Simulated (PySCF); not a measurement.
**UCISD/STO-6G run of SnH2Cl (SMILES [Cl][SnH2])**

What is the vertical ionisation energy of SnH2Cl at UCISD/STO-6G? Input form: a Python script.

The calculation is run with PySCF 2.14.0.

4 further runs of the same task are left out: 4 set aside as unsound or not needed.

## (1) The system as given

The species is SnH2Cl (4 atoms), meant as a doublet with charge 0. SMILES: `[Cl][SnH2]`. The shape is that of a PBE0-D4/def2-TZVP optimisation.

Bond lengths: Cl1–Sn2 2.343 Å, Sn2–H3 1.723 Å, Sn2–H4 1.723 Å. Angles: Cl1–Sn2–H3 105.0°, Cl1–Sn2–H4 105.0°, H3–Sn2–H4 111.9°.

## (2) A single-point energy at UCISD/STO-6G

Contents of calc.py:

```python
from pyscf import gto, scf, ci

mol = gto.M(
    atom=[
    ('Cl', (-1.882600, 0.398400, -0.585000)),
    ('Sn', (0.380000, -0.179600, -0.397100)),
    ('H', (0.412500, -1.500000, 0.709600)),
    ('H', (1.145500, 1.221000, 0.252100)),
],
    max_memory=1860,
    verbose=3,
    basis='sto-6g',
    spin=1,
)

myscf = scf.UHF(mol)
myscf.conv_tol = 1e-10
myscf.kernel()
if not myscf.converged:
    myscf = myscf.newton().run(myscf.mo_coeff, myscf.mo_occ)

cisd = ci.CISD(myscf, frozen=23)
cisd.kernel()
e_final = cisd.e_tot
print('E = %.10f Eh' % e_final)
```

Run with:

```
$ OMP_NUM_THREADS=1 python calc.py
```

Standard output:

```text
converged SCF energy = -6453.52984055332  <S^2> = 0.75267091  2S+1 = 2.0026691
E(UCISD) = -6453.574635482296  E_corr = -0.04479492897619715
E = -6453.5746354823 Eh
```

It took 2.3 s on 1 thread of Arm Neoverse V2, shared host; peak memory 0.12 GiB.

## (3) The singlet cation, same level

Contents of geometry.xyz:

```xyz
4

Cl    -1.882600     0.398400    -0.585000
Sn     0.380000    -0.179600    -0.397100
H      0.412500    -1.500000     0.709600
H      1.145500     1.221000     0.252100
```

Contents of input.py:

```python
from pyscf import gto, ci

molecule = gto.M(
    atom='geometry.xyz',
    basis='sto-6g',
    verbose=3,
    max_memory=1860,
    charge=1,
)

myscf = molecule.RHF()
myscf.conv_tol = 1e-10
myscf.kernel()
if not myscf.converged:
    myscf = myscf.newton().run(myscf.mo_coeff, myscf.mo_occ)

cisd = ci.CISD(myscf, frozen=23)
cisd.kernel()
etot = cisd.e_tot
print('Final energy', etot)
```

Run with:

```
$ OMP_NUM_THREADS=1 python input.py
```

Standard output:

```text
converged SCF energy = -6453.29398795255
E(RCISD) = -6453.355964684007  E_corr = -0.06197673145799465
Final energy -6453.355964684007
```

It took 2.4 s on 1 thread of Arm Neoverse V2, shared host; peak memory 0.12 GiB.

## (4) Results

At UCISD/STO-6G, 23 core orbitals frozen:

| quantity | value |
| --- | --- |
| doublet SnH2Cl: total energy | -6453.57464 Eh |
| doublet SnH2Cl: dipole moment (Hartree–Fock density) | 4.01 D |
| doublet SnH2Cl: HOMO energy (Hartree–Fock orbitals) (highest over α and β) | -6.74 eV |
| doublet SnH2Cl: LUMO energy (Hartree–Fock orbitals) (lowest over α and β) | 3.86 eV |
| doublet SnH2Cl: correlation energy (23 core orbitals frozen) | -44.8 mEh |
| doublet SnH2Cl: ⟨S²⟩ of the reference determinant | 0.753 |
| singlet cation: total energy | -6453.35596 Eh |
| singlet cation: HOMO energy (Hartree–Fock orbitals) | -16.07 eV |
| singlet cation: LUMO energy (Hartree–Fock orbitals) | -5.96 eV |
| singlet cation: HOMO–LUMO gap (Hartree–Fock orbitals) | 10.11 eV |
| singlet cation: correlation energy (23 core orbitals frozen) | -62.0 mEh |
| vertical ionisation energy (to the singlet cation) | 5.950 eV |

In words: Removing an electron at fixed nuclei costs 5.95 eV (137 kcal/mol). Only the singlet of the ionised species was computed; a triplet could lie lower. In a minimal basis such a difference can be off by several eV, whatever the method. Mulliken charges (doublet SnH2Cl) of the mean-field density run from -0.47 on Cl1 to +0.80 on Sn2. Relativity is left out (doublet SnH2Cl) although the molecule holds a heavy atom. Mulliken charges (singlet cation) of the mean-field density run from -0.25 on Cl1 to +1.33 on Sn2; they depend strongly on the basis.
